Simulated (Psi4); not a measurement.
**InSiH5 (SMILES [SiH3][InH2]) at PBE/def2-TZVP (core potential, sweep point 8)**

What is the vertical ionisation energy of InSiH5 at PBE/def2-TZVP (core potential, sweep point 8)? The job is set up through a Python script.

The calculation is run with Psi4 1.11.

4 further runs of the same task are left out: 4 that didn't finish. Runs told in other sessions of the task aren't counted.

### 1 The molecule

InSiH5 has 7 atoms, charge 0, and is taken as a singlet. As SMILES, `[SiH3][InH2]`. Geometry: relaxed at PBE0-D4/def2-TZVP.

Bond lengths: Si1–In2 2.575 Å, Si1–H3 1.488 Å, Si1–H4 1.491 Å, Si1–H5 1.491 Å, In2–H6 1.729 Å, In2–H7 1.730 Å. Angles: Si1–In2–H6 122.1°, Si1–In2–H7 119.9°, In2–Si1–H3 113.2°, In2–Si1–H4 110.5°, In2–Si1–H5 110.1°, H6–In2–H7 118.0°, H3–Si1–H4 107.8°, H3–Si1–H5 107.7°, H4–Si1–H5 107.3°.

### 2 A single-point energy at PBE/def2-TZVP (core potential, sweep point 8)

Contents of calc.py:

```python
import psi4

psi4.set_memory(1600000000)
psi4.set_num_threads(1)
psi4.core.set_output_file('h5insi.out', False)

m = psi4.geometry("""
Si    -0.667100    -0.641500    -0.642100
In     0.830800     0.837600     0.840500
H     -2.119900    -0.371100    -0.463600
H     -0.432000    -2.083300    -0.345900
H     -0.338000    -0.425500    -2.080000
H      0.179100     2.062100     1.872000
H      2.547100     0.621800     0.819100
symmetry c1
""")

psi4.set_options({
    'puream': True,
    'scf_type': 'pk',
    'dft_radial_points': 99,
    'dft_spherical_points': 590,
})

E, wfn = psi4.energy('pbe/def2-TZVP', molecule=m, return_wfn=True)
print('E =', round(E, 9))
```

Launch:

```
python calc.py
```

h5insi.out:

```text
[...]
    !!!  WARNING: ECP capability is in beta. Please check occupations closely.  !!!
[...]
  Running in c1 symmetry.
[...]
  Nuclear repulsion =  103.451878183438424
[...]
  Multiplicity = 1
[...]
  Nalpha       = 20
  Nbeta        = 20
[...]
    Number of basis functions: 117
[...]
   @RKS iter   1:  -482.21767203033784   -7.57987e-01   5.80492e-03 DIIS/ADIIS
[...]
   @RKS iter   8:  -482.44270278258693   -2.46283e-08   4.40903e-07 DIIS
[...]
    Orbital Energies [Eh]
    ---------------------
    Doubly Occupied:
       1A    -65.393853     2A     -5.043294     3A     -4.483662
       4A     -3.453139     5A     -3.452848     6A     -3.452683
       7A     -2.932165     8A     -2.919443     9A     -2.918687
      10A     -0.696720    11A     -0.690388    12A     -0.689250
      13A     -0.687066    14A     -0.684110    15A     -0.483221
      16A     -0.378840    17A     -0.310731    18A     -0.310275
      19A     -0.255982    20A     -0.233617
[...]
  @RKS Final Energy:  -482.44270278258693
   => Energetics <=
    Nuclear Repulsion Energy =            103.4518781834384242
    One-Electron Energy =                -945.2090889888152105
    Two-Electron Energy =                 398.5681070859105830
    DFT Exchange-Correlation Energy =     -39.2535990631207525
    Empirical Dispersion Energy =           0.0000000000000000
    VV10 Nonlocal Energy =                  0.0000000000000000
    Total Energy =                       -482.4427027825869345
[...]
 Multipole Moments:
 ------------------------------------------------------------------------------------
     Multipole            Electronic (a.u.)      Nuclear  (a.u.)        Total (a.u.)
 ------------------------------------------------------------------------------------
 L = 1.  Multiply by 2.5417464519 to convert [e a0] to [Debye]
 Dipole X            :         24.1529362          -24.1494465            0.0034897
 Dipole Y            :         24.0355829          -24.0119898            0.0235930
 Dipole Z            :         24.1023617          -24.0777811            0.0245807
 Magnitude           :                                                    0.0342493
[...]
```

The script printed:

```text
E = -482.442702783
```

Run time: 19 s. Hardware: 1 thread of Intel Xeon at 2.60GHz (Ice Lake), shared host; peak memory 0.72 GiB.

### 3 The doublet cation, same level

Contents of calc.py:

```python
import psi4

psi4.set_memory(1600000000)
psi4.set_num_threads(1)
psi4.set_output_file('output.dat', False)

mol = psi4.geometry("""
1 2
Si    -0.667100    -0.641500    -0.642100
In     0.830800     0.837600     0.840500
H     -2.119900    -0.371100    -0.463600
H     -0.432000    -2.083300    -0.345900
H     -0.338000    -0.425500    -2.080000
H      0.179100     2.062100     1.872000
H      2.547100     0.621800     0.819100
units angstrom
symmetry c1
""")

psi4.set_options(dict(reference='uks', puream=True, scf_type='pk', dft_radial_points=99, dft_spherical_points=590, maxiter=100))

result, w = psi4.energy("pbe/def2-TZVP", molecule=mol, return_wfn=True)
print(f'pbe/def2-TZVP energy: {result:.10f} Eh')
```

Launch:

```
python calc.py
```

output.dat:

```text
[...]
    !!!  WARNING: ECP capability is in beta. Please check occupations closely.  !!!
[...]
  Running in c1 symmetry.
[...]
  Nuclear repulsion =  103.451878183438424
[...]
  Multiplicity = 2
[...]
  Nalpha       = 20
  Nbeta        = 19
[...]
    Number of basis functions: 117
[...]
   @UKS iter   1:  -481.97984105765039   -5.20156e-01   4.89519e-03 ADIIS/DIIS
[...]
   @UKS iter  10:  -482.10489587445409   -6.92697e-08   6.70410e-07 DIIS
[...]
   @S^2 Observed:                7.527882152E-01
[...]
    Orbital Energies [Eh]
    ---------------------
    Alpha Occupied:
       1A    -65.634622     2A     -5.283067     3A     -4.721139
       4A     -3.698502     5A     -3.690289     6A     -3.690079
       7A     -3.166672     8A     -3.162311     9A     -3.153861
      10A     -0.934012    11A     -0.929866    12A     -0.927335
      13A     -0.923415    14A     -0.921452    15A     -0.711794
      16A     -0.603486    17A     -0.520746    18A     -0.520290
      19A     -0.476623    20A     -0.472702
    Alpha Virtual:
      21A     -0.309006    22A     -0.242628    23A     -0.221950
      24A     -0.181931    25A     -0.166946    26A     -0.155562
[...]
  @UKS Final Energy:  -482.10489587445409
   => Energetics <=
    Nuclear Repulsion Energy =            103.4518781834384242
    One-Electron Energy =                -935.9305677299432773
    Two-Electron Energy =                 389.3603771502239397
    DFT Exchange-Correlation Energy =     -38.9865834781732161
    Empirical Dispersion Energy =           0.0000000000000000
    VV10 Nonlocal Energy =                  0.0000000000000000
    Total Energy =                       -482.1048958744540869
  UHF NO Occupations:
  HONO-2 :   18  A 1.9997394
  HONO-1 :   19  A 1.9993028
[...]
 Multipole Moments:
 ------------------------------------------------------------------------------------
     Multipole            Electronic (a.u.)      Nuclear  (a.u.)        Total (a.u.)
 ------------------------------------------------------------------------------------
 L = 1.  Multiply by 2.5417464519 to convert [e a0] to [Debye]
 Dipole X            :         23.5772666          -24.1494465           -0.5721799
 Dipole Y            :         23.4417029          -24.0119898           -0.5702870
 Dipole Z            :         23.5076149          -24.0777811           -0.5701661
 Magnitude           :                                                    0.9887904
[...]
```

On the terminal:

```text
pbe/def2-TZVP energy: -482.1048958745 Eh
```

It took 30 s on 1 thread of Intel Xeon at 2.60GHz (Ice Lake), shared host; peak memory 0.72 GiB.

### 4 Outcome

At PBE/def2-TZVP (core potential, sweep point 8):

| quantity | value |
| --- | --- |
| singlet InSiH5: total energy | -482.44270 Eh |
| singlet InSiH5: dipole moment | 0.09 D |
| singlet InSiH5: HOMO energy | -6.36 eV |
| singlet InSiH5: LUMO energy | -2.87 eV |
| singlet InSiH5: HOMO–LUMO gap | 3.48 eV |
| doublet cation: total energy | -482.10490 Eh |
| doublet cation: HOMO energy (highest over α and β) | -12.51 eV |
| doublet cation: LUMO energy (lowest over α and β) | -12.01 eV |
| doublet cation: ⟨S²⟩ | 0.753 |
| vertical ionisation energy (to the doublet cation) | 9.192 eV |

What this shows: The vertical ionisation energy comes to 9.19 eV (212 kcal/mol). The negative HOMO energy of the first species, 6.36 eV, lies 2.84 eV below that difference.
